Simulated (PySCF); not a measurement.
# C3H8B− (SMILES [BH3-]/C=C/C) at HF/cc-pVDZ

What is the vertical singlet–triplet gap of C3H8B− at HF/cc-pVDZ? 

Program for the calculation: PySCF 2.14.0.

2 further runs of the same task are left out: 2 set aside as unsound or not needed.

### 1 The structure to begin with

C3H8B−: 12 atoms, total charge -1, spin state singlet. As SMILES, `[BH3-]/C=C/C`. Geometry: relaxed at GFN2-xTB.

Bond lengths: B1–C2 1.622 Å, C2–C3 1.325 Å, C3–C4 1.517 Å, B1–H5 1.227 Å, B1–H6 1.226 Å, B1–H7 1.226 Å, C2–H8 1.097 Å, C3–H9 1.085 Å, C4–H10 1.094 Å, C4–H11 1.092 Å, C4–H12 1.095 Å. Some angles: B1–C2–C3 127.1°, C2–C3–C4 125.6°, B1–C2–H8 117.7°, C3–C2–H8 115.2°, C2–B1–H5 110.4°, C2–B1–H6 109.8°, C2–B1–H7 110.0°, C2–C3–H9 119.6°, C4–C3–H9 114.7°, C3–C4–H10 111.2°.

### 2 A single-point energy at HF/cc-pVDZ

The input, calc.py:

```python
from pyscf import gto

system = gto.Mole()
system.atom = '''
B       -1.443270       1.459010       0.048210
C       -0.606360       0.084740      -0.154760
C        0.663240      -0.131320       0.158570
C        1.414910      -1.432820      -0.048090
H       -2.595580       1.319990      -0.351140
H       -1.466670       1.759600       1.236780
H       -0.911150       2.369720      -0.577570
H       -1.129470      -0.770760      -0.600150
H        1.250310       0.666950       0.601170
H        0.930500      -2.258770       0.481860
H        2.442800      -1.360510       0.312740
H        1.450740      -1.705840      -1.107610
'''
system.spin = 0
system.basis = 'cc-pvdz'
system.verbose = 4
system.max_memory = 1860
system.charge = -1
system.build()

mf = system.RHF()
mf.conv_tol = 1e-10
mf.kernel()
if not mf.converged:
    mf = mf.newton().run(mf.mo_coeff, mf.mo_occ)

etot = mf.e_tot
print(f'total energy: {etot:.8f} hartree')
```

The run is started by

```sh
$ OMP_NUM_THREADS=1 python calc.py
```

Output:

```text
PySCF version 2.14.0

[INPUT] num. atoms = 12
[INPUT] num. electrons = 32
[INPUT] charge = -1
[INPUT] spin (= nelec alpha-beta = 2S) = 0
[INPUT] symmetry False subgroup None
[INPUT] Mole.unit = angstrom
[INPUT] Symbol           X                Y                Z      unit          X                Y                Z       unit  Magmom
[INPUT]  1 B     -1.443270000000   1.459010000000   0.048210000000 AA   -2.727385023801   2.757129313002   0.091103696465 Bohr   0.0
[INPUT]  2 C     -0.606360000000   0.084740000000  -0.154760000000 AA   -1.145854332891   0.160135391796  -0.292454015038 Bohr   0.0
[INPUT]  3 C      0.663240000000  -0.131320000000   0.158570000000 AA    1.253341954857  -0.248158834678   0.299653871572 Bohr   0.0
[INPUT]  4 C      1.414910000000  -1.432820000000  -0.048090000000 AA    2.673792390908  -2.707637385799  -0.090876929330 Bohr   0.0
[INPUT]  5 H     -2.595580000000   1.319990000000  -0.351140000000 AA   -4.904935334399   2.494419587165  -0.663558431380 Bohr   0.0
[INPUT]  6 H     -1.466670000000   1.759600000000   1.236780000000 AA   -2.771604615116   3.325162088785   2.337175476340 Bohr   0.0
[INPUT]  7 H     -0.911150000000   2.369720000000  -0.577570000000 AA   -1.721823958397   4.478121791904  -1.091449117765 Bohr   0.0
[INPUT]  8 H     -1.129470000000  -0.770760000000  -0.600150000000 AA   -2.134388965913  -1.456525307770  -1.134119133658 Bohr   0.0
[INPUT]  9 H      1.250310000000   0.666950000000   0.601170000000 AA    2.362743470805   1.260352838779   1.136046654305 Bohr   0.0
[INPUT] 10 H      0.930500000000  -2.258770000000   0.481860000000 AA    1.758390158908  -4.268456678384   0.910583430383 Bohr   0.0
[INPUT] 11 H      2.442800000000  -1.360510000000   0.312740000000 AA    4.616222977088  -2.570991289732   0.590992948196 Bohr   0.0
[INPUT] 12 H      1.450740000000  -1.705840000000  -1.107610000000 AA    2.741501277952  -3.223570412328  -2.093079552830 Bohr   0.0

nuclear repulsion = 106.216705854882
number of shells = 44
number of NR pGTOs = 160
number of NR cGTOs = 96
basis = cc-pvdz
ecp = {}

******** <class 'pyscf.scf.hf.RHF'> ********
method = RHF
initial guess = minao
damping factor = 0
level_shift factor = 0
DIIS = <class 'pyscf.scf.diis.CDIIS'>
diis_start_cycle = 1
diis_space = 8
diis_damp = 0
SCF conv_tol = 1e-10
SCF conv_tol_grad = None
SCF max_cycles = 50
direct_scf = True
direct_scf_tol = 1e-13
Set gradient conv threshold to 1e-05
Initial guess from minao.
init E= -143.300516445363
  HOMO = -0.234955470921718  LUMO = 0.0497194656212407  gap/eV = 7.74640
cycle= 1 E= -142.841366950947  delta_E= 0.459  |g|= 0.393  |ddm|= 2.86
  HOMO = -0.100441568344891  LUMO = 0.3097480783267  gap/eV = 11.16183
cycle= 2 E= -142.896877896097  delta_E= -0.0555  |g|= 0.16  |ddm|= 0.665
  HOMO = -0.135287623518985  LUMO = 0.328423298211014  gap/eV = 12.61822
cycle= 3 E= -142.904290058229  delta_E= -0.00741  |g|= 0.059  |ddm|= 0.206
  HOMO = -0.135979861236938  LUMO = 0.32936494023843  gap/eV = 12.66268
cycle= 4 E= -142.905654671445  delta_E= -0.00136  |g|= 0.0153  |ddm|= 0.0765
  HOMO = -0.133496296778612  LUMO = 0.329906461576743  gap/eV = 12.60983
cycle= 5 E= -142.905746071564  delta_E= -9.14e-05  |g|= 0.0046  |ddm|= 0.0213
  HOMO = -0.13416658694409  LUMO = 0.330029547549969  gap/eV = 12.63142
cycle= 6 E= -142.905767004056  delta_E= -2.09e-05  |g|= 0.00209  |ddm|= 0.0145
  HOMO = -0.134046729422813  LUMO = 0.330226622025568  gap/eV = 12.63352
cycle= 7 E= -142.905770006353  delta_E= -3e-06  |g|= 0.000617  |ddm|= 0.00526
  HOMO = -0.134133109143901  LUMO = 0.330317461343652  gap/eV = 12.63834
cycle= 8 E= -142.905770297752  delta_E= -2.91e-07  |g|= 0.000111  |ddm|= 0.00186
  HOMO = -0.134124991256062  LUMO = 0.330318845137215  gap/eV = 12.63816
cycle= 9 E= -142.90577030731  delta_E= -9.56e-09  |g|= 2.35e-05  |ddm|= 0.00037
  HOMO = -0.134125620242568  LUMO = 0.330320191973064  gap/eV = 12.63821
cycle= 10 E= -142.905770307764  delta_E= -4.54e-10  |g|= 5.02e-06  |ddm|= 7.87e-05
  HOMO = -0.134125124444346  LUMO = 0.330320088050632  gap/eV = 12.63820
cycle= 11 E= -142.905770307783  delta_E= -1.87e-11  |g|= 9.79e-07  |ddm|= 1.5e-05
  HOMO = -0.134125244899023  LUMO = 0.330320064694699  gap/eV = 12.63820
Extra cycle  E= -142.905770307783  delta_E= -1.71e-13  |g|= 3.95e-07  |ddm|= 2.47e-06
converged SCF energy = -142.905770307783
total energy: -142.90577031 hartree
```

Run time: 2.5 s. Hardware: 1 thread of Arm Neoverse V1, shared host; peak memory 0.2 GiB.

### 3 The triplet at the same level

The input, job.py:

```python
from pyscf import gto

molecule = gto.Mole()
molecule.atom = '''
B     -1.443270     1.459010     0.048210
C     -0.606360     0.084740    -0.154760
C      0.663240    -0.131320     0.158570
C      1.414910    -1.432820    -0.048090
H     -2.595580     1.319990    -0.351140
H     -1.466670     1.759600     1.236780
H     -0.911150     2.369720    -0.577570
H     -1.129470    -0.770760    -0.600150
H      1.250310     0.666950     0.601170
H      0.930500    -2.258770     0.481860
H      2.442800    -1.360510     0.312740
H      1.450740    -1.705840    -1.107610
'''
molecule.basis = 'cc-pvdz'
molecule.spin = 2
molecule.verbose = 3
molecule.charge = -1
molecule.max_memory = 1860
molecule.build()

calc0 = molecule.UHF()
calc0.conv_tol = 1e-10
calc0.kernel()
if not calc0.converged:
    calc0 = calc0.newton().run(calc0.mo_coeff, calc0.mo_occ)

e_final = calc0.e_tot
print('E(%s) = %.9f' % ('HF', e_final))
```

The run is started by

```sh
$ OMP_NUM_THREADS=1 python job.py
```

Output:

```text
WARN: HOMO 0.0497194656212407 >= LUMO -0.234955470921718

converged SCF energy = -142.783375947801  <S^2> = 2.0224554  2S+1 = 3.0149331
E(HF) = -142.783375948
```

It took 3.6 s on 1 thread of Arm Neoverse V1, shared host; peak memory 0.2 GiB.

### 4 Outcome

Level: HF/cc-pVDZ.

| quantity | value |
| --- | --- |
| singlet: total energy | -142.90577 Eh |
| singlet: HOMO energy | -3.65 eV |
| singlet: LUMO energy | 8.99 eV |
| singlet: HOMO–LUMO gap (to an unbound level, set by the basis) | 12.64 eV |
| triplet: total energy | -142.78338 Eh |
| triplet: HOMO energy (highest over α and β) | -0.46 eV |
| triplet: LUMO energy (lowest over α and β) | 6.87 eV |
| triplet: ⟨S²⟩ | 2.022 |
| vertical energy of the triplet above the singlet | 3.331 eV |

What this shows: At this shape the triplet lies 3.33 eV (77 kcal/mol) above the singlet. Mulliken charges (singlet) run from -0.27 on H5 to +0.08 on B1; they depend strongly on the basis. Mulliken charges (triplet) run from -0.26 on H5 to +0.09 on B1.
